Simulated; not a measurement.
# MgCdS2: a single-point run

Wanted: a converged single-point run for MgCdS2, and a check of what comes out. The structure is shown as the input types it. The cell is built on a prototype (ordering on rocksalt) and needn't be the phase found in nature.

Method: density functional or hybrid calculation with the settings of its input, plane waves (as first typed).

2 further runs of the same task are left out: 1 for a known fault of the program, 1 that didn't finish.

### Step 1. Starting point

Symmetry: P4/mmm, No. 123, tetragonal system. The conventional cell has a = 3.783 Å, b = 3.783 Å, c = 5.352 Å, α = 90.00°, β = 90.00°, γ = 90.00°. Mg (site symmetry 4/mmm) has 6 S at 2.67 to 2.68 Å as nearest neighbours. S (site symmetry 4/mmm) is surrounded by 4 Cd at 2.67 Å and 2 Mg at 2.68 Å. Cd (site symmetry 4/mmm) is surrounded by 6 S at 2.67 to 2.68 Å. Around S (site symmetry 4/mmm) lie 4 Mg at 2.67 Å and 2 Cd at 2.68 Å.

Coordinates:

```cif
data_structure
_symmetry_space_group_name_H-M 'P 1'
_symmetry_Int_Tables_number 1
_cell_length_a 3.7830
_cell_length_b 3.7830
_cell_length_c 5.3524
_cell_angle_alpha 90.000
_cell_angle_beta 90.000
_cell_angle_gamma 90.000
_cell_volume 76.60
loop_
_atom_site_label
_atom_site_type_symbol
_atom_site_fract_x
_atom_site_fract_y
_atom_site_fract_z
_atom_site_occupancy
Mg1 Mg 0.00000 0.00000 0.00000 1
S1 S 0.00000 0.00000 0.50000 1
Cd1 Cd 0.50000 0.50000 0.50000 1
S2 S 0.50000 0.50000 0.00000 1
```

### Step 2. Input and run

input.yaml

```yaml
crystal:
  lattice:
    - [3.7830142671, 0.0, 0.0]
    - [0.0, 3.7830142671, 0.0]
    - [0.0, 0.0, 5.3524469486]
  atoms:
    - { symbol: Mg, position: [0.0, 0.0, 0.0] }
    - { symbol: S, position: [0.0, 0.0, 0.5] }
    - { symbol: Cd, position: [0.5, 0.5, 0.5] }
    - { symbol: S, position: [0.5, 0.5, 0.0] }
kpoints:
  mp_grid: { grid: [6, 6, 4] }
hamiltonian:
  xc: pbesol
scf:
  occupations: { method: fixed }
  n_extra_bands: 5
  max_iter: 75
output:
  forces: true
  stress: true
  eigenvalues: true
basis:
  ecutwfc: 40
```

Run with:

```bash
$ dft run input.yaml --threads 4 --pin off --max-ram 3686MiB --backend cpu --events-out ev --progress --plain --runs-dir out
```

**Question.** How will this run end, and is anything wrong with its input?

The program finished normally, with warnings (band overlap at count, cutoff below recommended, metallic iterate). It gives a pressure of -2621 GPa, which is large.

Look at the input: basis.ecutwfc is 40. The basis cutoff is far too low: the plane waves can't represent the orbitals near the cores. The potentials' recommended cutoff is 420 eV.

The test: delete basis.ecutwfc (the default then holds).

Time and hardware: of two timed runs behind this (inputs of 4 atoms), the shorter needed 0.4 s of wall time and the longer 1.2 s, on 4 threads of Arm Neoverse V1. For example: PBEsol single point, 1.2 s. The hosts were shared, and the program was a development build.
